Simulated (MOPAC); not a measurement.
# MNDOD run of CH8ClNSi2 (SMILES NC[SiH2][SiH2]Cl)

What is the vertical ionisation energy of CH8ClNSi2 at MNDOD? 

Program for the calculation: MOPAC 23.2.5.

4 further runs of the same task are left out: 2 that didn't finish, 2 set aside as unsound or not needed.

## (1) Starting point

CH8ClNSi2 has 13 atoms, charge 0, and is taken as a singlet. SMILES: `NC[SiH2][SiH2]Cl`. Geometry: optimised at MNDOD. This is one conformer, not always the lowest.

Bond lengths: N1–C2 1.475 Å, C2–Si3 1.908 Å, Si3–Si4 2.257 Å, Si4–Cl5 2.062 Å, N1–H6 1.009 Å, N1–H7 1.010 Å, C2–H8 1.126 Å, C2–H9 1.126 Å, Si3–H10 1.422 Å, Si3–H11 1.420 Å, Si4–H12 1.425 Å, Si4–H13 1.427 Å. Some angles: N1–C2–Si3 107.3°, C2–Si3–Si4 108.3°, Si3–Si4–Cl5 111.1°, N1–C2–H8 109.8°, N1–C2–H9 112.9°, Si3–C2–H8 109.2°, Si3–C2–H9 111.4°, C2–N1–H6 109.7°, C2–N1–H7 109.9°, C2–Si3–H10 111.7°.

## (2) The harmonic vibrations at MNDOD

The input, ch8clnsi2.mop:

```
mndod thermo(200,600,200) force aux(precision=9) threads=1
CH8ClNSi2, MNDOD

N     -0.110530 +1     2.032514 +1     1.312670 +1
C     -0.607024 +1     0.969331 +1     0.418917 +1
Si     0.767202 +1    -0.346784 +1     0.283240 +1
Si     0.034313 +1    -1.998992 +1    -1.067869 +1
Cl    -0.261949 +1    -1.310714 +1    -2.989029 +1
H     -0.886799 +1     2.466560 +1     1.789511 +1
H      0.310585 +1     2.771711 +1     0.767390 +1
H     -1.529158 +1     0.498401 +1     0.861180 +1
H     -0.909479 +1     1.354467 +1    -0.595295 +1
H      1.949935 +1     0.187270 +1    -0.296966 +1
H      1.054840 +1    -0.940421 +1     1.541139 +1
H      0.989883 +1    -3.055923 +1    -1.100247 +1
H     -1.202547 +1    -2.506916 +1    -0.570122 +1
```

The run is started by

```sh
$ mopac ch8clnsi2.mop
```

ch8clnsi2.out (excerpt; [...] marks lines left out):

```text
MOPAC v23.2.5
MNDOD CALCULATION RESULTS
[...]
           Empirical Formula: C H8 N Si2 Cl  =    13 atoms
      MOLECULAR POINT GROUP   :   C1
[...]
 DIPOLE           X         Y         Z       TOTAL
 POINT-CHG.    -0.878    -0.722    -0.027     1.137
 HYBRID         0.173    -1.255    -0.321     1.307
 SUM           -0.705    -1.977    -0.348     2.127
          GRADIENT NORM =   0.09588
[...]
          ZERO POINT ENERGY      60.234 KCAL/MOL
[...]
 FREQUENCY            52.93         N  1 -- Si 3         +15.5% (761.7%)      0.7%
[...]
 FREQUENCY            61.89         N  1 -- C  2         +30.5% (999.0%)      0.0%
[...]
 FREQUENCY          3155.87         C  2 -- H  9         +63.2% ( 81.8%)     98.4%
[...]
 FREQUENCY          3210.51         C  2 -- H  8         +64.8% ( 79.7%)     98.4%
[...]
 FREQUENCY          3533.32         N  1 -- H  7         +55.6% ( 76.4%)     97.4%
[...]
 FREQUENCY          3573.95         N  1 -- H  6         +56.6% ( 74.4%)     98.4%
[...]
   TEMP. (K)   PARTITION FUNCTION   H.O.F.    ENTHALPY  HEAT CAPACITY ENTROPY
                                   KCAL/MOL   CAL/MOLE    CAL/K/MOL  CAL/K/MOL
 298.00  VIB.     0.4603D+03                  3567.9220    22.0876    24.1587
         ROT.     0.4192D+06                   888.3052     2.9809    28.7084
         INT.     0.1930D+09                  4456.2272    25.0685    52.8671
         TRA.     0.1363D+28                  1480.5087     4.9681    40.3977
         TOT.                      -31.467    5936.7359    30.0366    93.2648
 200.00  VIB.     0.5956D+02                  1725.3976    15.4865    16.7488
         ROT.     0.2305D+06                   596.1780     2.9809    27.5197
[...]
           FORCE CONSTANT IN CARTESIAN COORDINATES (Millidynes/A)
    ATOM   CHEMICAL       X               Y               Z
   NUMBER   SYMBOL  FORCE CONSTANT  FORCE CONSTANT  FORCE CONSTANT
      1       N        9.518226        6.322283        8.919531
      2       C        8.927420        6.798651        8.325103
      3      Si        4.194758        5.205792        5.138796
      4      Si        4.275609        4.670098        4.601642
      5      Cl        0.706388        0.754884        2.691970
      6       H        1.799283        4.650969        2.287523
      7       H        1.810954        0.641602        6.263343
      8       H        1.471895        1.705556        4.063403
      9       H        1.630719        1.921015        3.615382
     10       H        0.618839        1.034943        2.305780
[...]
 * JOB ENDED NORMALLY *
[...]
```

Run time: 0.61 s. Hardware: 1 thread of Arm Neoverse V1, shared host.

## (3) The doublet cation: a single-point energy at MNDOD

The input, calc.mop:

```
MNDOD CHARGE=1 DISP 1SCF DOUBLET UHF AUX(PRECISION=9) THREADS=1
CH8ClNSi2 energy

N -0.110530 1 2.032514 1 1.312670 1
C -0.607024 1 0.969331 1 0.418917 1
Si 0.767202 1 -0.346784 1 0.283240 1
Si 0.034313 1 -1.998992 1 -1.067869 1
Cl -0.261949 1 -1.310714 1 -2.989029 1
H -0.886799 1 2.466560 1 1.789511 1
H 0.310585 1 2.771711 1 0.767390 1
H -1.529158 1 0.498401 1 0.861180 1
H -0.909479 1 1.354467 1 -0.595295 1
H 1.949935 1 0.187270 1 -0.296966 1
H 1.054840 1 -0.940421 1 1.541139 1
H 0.989883 1 -3.055923 1 -1.100247 1
H -1.202547 1 -2.506916 1 -0.570122 1
```

The run is started by

```sh
$ mopac calc.mop
```

calc.out (excerpt; [...] marks lines left out):

```text
MOPAC v23.2.5
MNDOD CALCULATION RESULTS
[...]
           Empirical Formula: C H8 N Si2 Cl  =    13 atoms
      MOLECULAR POINT GROUP   :   C1
[...]
     SCF FIELD WAS ACHIEVED
[...]
                              SUM =        200.78617 KCAL/MOL = FINAL HEAT OF FORMATION
          TOTAL ENERGY            =       -877.57472 EV
          ELECTRONIC ENERGY       =      -3005.14219 EV
          CORE-CORE REPULSION     =       2127.56747 EV
          COSMO AREA              =        162.03 SQUARE ANGSTROMS
          COSMO VOLUME            =        162.09 CUBIC ANGSTROMS
          IONIZATION POTENTIAL    =         14.938786 EV
          ALPHA SOMO LUMO (EV)    =        -14.958 -4.417
          BETA  SOMO LUMO (EV)    =        -14.939 -9.371
          NO. OF ALPHA ELECTRONS  =         16
          NO. OF BETA  ELECTRONS  =         15
          MOLECULAR WEIGHT        =        125.7049         POINT GROUP:  C1
[...]
              NET ATOMIC CHARGES AND DIPOLE CONTRIBUTIONS
  ATOM NO.   TYPE          CHARGE      No. of ELECS.   s-Pop       p-Pop       d-Pop
    1          N           0.142221        4.8578     1.53340     3.32438
    2          C          -0.199718        4.1997     1.27792     2.92180
    3         Si           0.569089        3.4309     1.11703     2.09150     0.22238
    4         Si           0.516300        3.4837     1.10909     2.08648     0.28814
    5         Cl          -0.093784        7.0938     1.94979     5.12245     0.02154
    6          H           0.220564        0.7794     0.77944
    7          H           0.211970        0.7880     0.78803
    8          H           0.121451        0.8785     0.87855
    9          H           0.164023        0.8360     0.83598
   10          H          -0.166609        1.1666     1.16661
   11          H          -0.161476        1.1615     1.16148
   12          H          -0.148293        1.1483     1.14829
[...]
 DIPOLE           X         Y         Z       TOTAL
 POINT-CHG.    -1.652     9.539     6.889    11.882
 HYBRID        -0.351     0.718     0.328     0.864
 SUM           -2.004    10.257     7.217    12.700
[...]
                    (S**2)  =    0.755724
[...]
 * JOB ENDED NORMALLY *
[...]
```

It took 0.04 s on 1 thread of Arm Neoverse V1, shared host.

## (4) What came out

Level: MNDOD.

| quantity | value |
| --- | --- |
| run 2, MNDOD: heat of formation | -31.5 kcal/mol |
| run 2, MNDOD: lowest harmonic wavenumber | 53 cm⁻¹ |
| run 2, MNDOD: highest harmonic wavenumber | 3574 cm⁻¹ |
| run 2, MNDOD: zero-point energy | 252.0 kJ/mol |
| doublet cation: total energy | -32.25028 Eh |
| doublet cation: HOMO energy (over α and β) | -14.94 eV |
| doublet cation: LUMO energy (over α and β) | -9.37 eV |
| doublet cation: heat of formation | 200.8 kcal/mol |
| doublet cation: ⟨S²⟩ | 0.756 |
| vertical ionisation energy (to the doublet cation) | 10.071 eV |

In words: Removing an electron at fixed nuclei costs 10.07 eV (972 kJ/mol). All 33 modes (run 2, MNDOD) are real, so the shape is a minimum at this level.
